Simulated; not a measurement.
# SnF: one candidate of a structure search

Aim: relax a trial structure of SnF and see where it ends.

Computed with an electronic-structure code (DFT PBE, scalar-relativistic, plane waves, PAW, unless a step's input says otherwise).

## Step 1: The starting structure

The structure is trigonal, space group R3m (No. 160). The conventional cell has a = 3.572 Å, b = 3.572 Å, c = 8.816 Å, α = 90.00°, β = 90.00°, γ = 120.00°. Sn (site symmetry 3m) has 4 F at 2.19 Å as nearest neighbours. Around F (site symmetry 3m) lie 4 Sn at 2.19 Å.

As a file:

```xyz
2
Lattice="1.7862 1.0312 2.9388 -1.7862 1.0312 2.9388 0.0000 -2.0625 2.9388" Properties=species:S:1:pos:R:3 pbc="T T T"
Sn    0.0000    0.0000    0.0000
F     0.0000    0.0000    2.1931
```

Recipe of the guess: close-packed metal layers stacked A|B, with sites between them filled layer by layer (R3m, No. 160). Lengths come from tabulated atomic sizes and are only a guess.

## Step 2: The guess as it stands, on a coarse mesh

The input, input.yaml:

```yaml
crystal:
  lattice:
    - [1.78615885, 1.03123929, 2.93879184]
    - [-1.78615885, 1.03123929, 2.93879184]
    - [0.0, -2.06247859, 2.93879184]
  atoms:
    - { symbol: Sn, position: [0.0, 0.0, 0.0] }
    - { symbol: F, position: [0.24875662, 0.24875662, 0.24875662] }
basis:
  ecutwfc: 420
kpoints:
  mp_grid: { grid: [6, 6, 6] }
hamiltonian:
  xc: pbe
scf:
  occupations: { method: gaussian, width: 0.1 }
  lower_state_search: "off"
output:
  forces: true
  stress: true
  eigenvalues: true
```

Launch:

```sh
$ dft run input.yaml --threads 1 --pin off --max-ram 2048MiB --backend cpu --events-out ev --progress --plain --runs-dir out
```

Log, cut to the lines that bear on the results:

```text
Warning: RAYON_NUM_THREADS=1 ignored (pool sized by the plan → 1); use --threads N
[...]
Pseudopotentials: kind: paw
Pseudopotential: Sn, paw, valence charge 14, recommended cutoff 420 eV (normal), Sn.paw
Pseudopotential: F, paw, valence charge 7, recommended cutoff 420 eV (normal), F.paw
Functional definition: PBE
[...]
Crystal: 2 atoms, lattice volume = 32.479 Å³
Basis set: ecut = 420 eV, 609 PW (Γ), exchange–correlation on 48×48×48 points (8 copies of the dense FFT grid, shifted against one another)
Bands: 15, of which v1, the nominal top of the filled ones, is band 11 counted from 1 (10 counted from 0)
Symmetry: 6 space group operations
Space group: R3m (ITA 160), of the structure as read, at distance tolerance 3.2e-5 Å
[...]
SCF converged after 6 iterations
Free energy (F): -6830.574584 eV
[...]
E sigma→0 (E₀):  -6830.572356 eV
Entropy (-TS):   -0.004456 eV (-2.228 meV/atom)
Fermi energy:    12.016189 eV
[...]
--- Forces (eV/Å), atoms counted from 1 ---
  atom   1  Sn     0.00000000    -0.00000000     0.06157601
  atom   2  F      0.00000000     0.00000000    -0.06152684
[...]
--- Stress (GPa, compression-positive) ---
       37.666494       0.000000       0.000000
        0.000000      37.666494      -0.000000
        0.000000      -0.000000      38.251702
  P = ⅓ Tr σ = 37.8616 GPa (378.616 kbar)
--- Band table (eV; the first three rows and the last of 32) ---
  k-point 0: bands = ["-15.0745", "-10.4199", "-10.4150", "-10.4150", "-10.2935", "-10.2935", "3.6901", "4.0231", "4.0431", "4.0431", "16.7924", "16.9184", "16.9184", "22.3585", "23.5389"]
[...]
```

Run time: 1.5 s. Hardware: 1 thread of Arm Neoverse V1, shared host; peak memory 0.28 GiB.

From the probe: pressure 37.9 GPa, largest force 0.06 eV/Å, gap on this mesh none (metal). A cheap, loose relaxation comes first.

(Continued in part 2 of 3.)
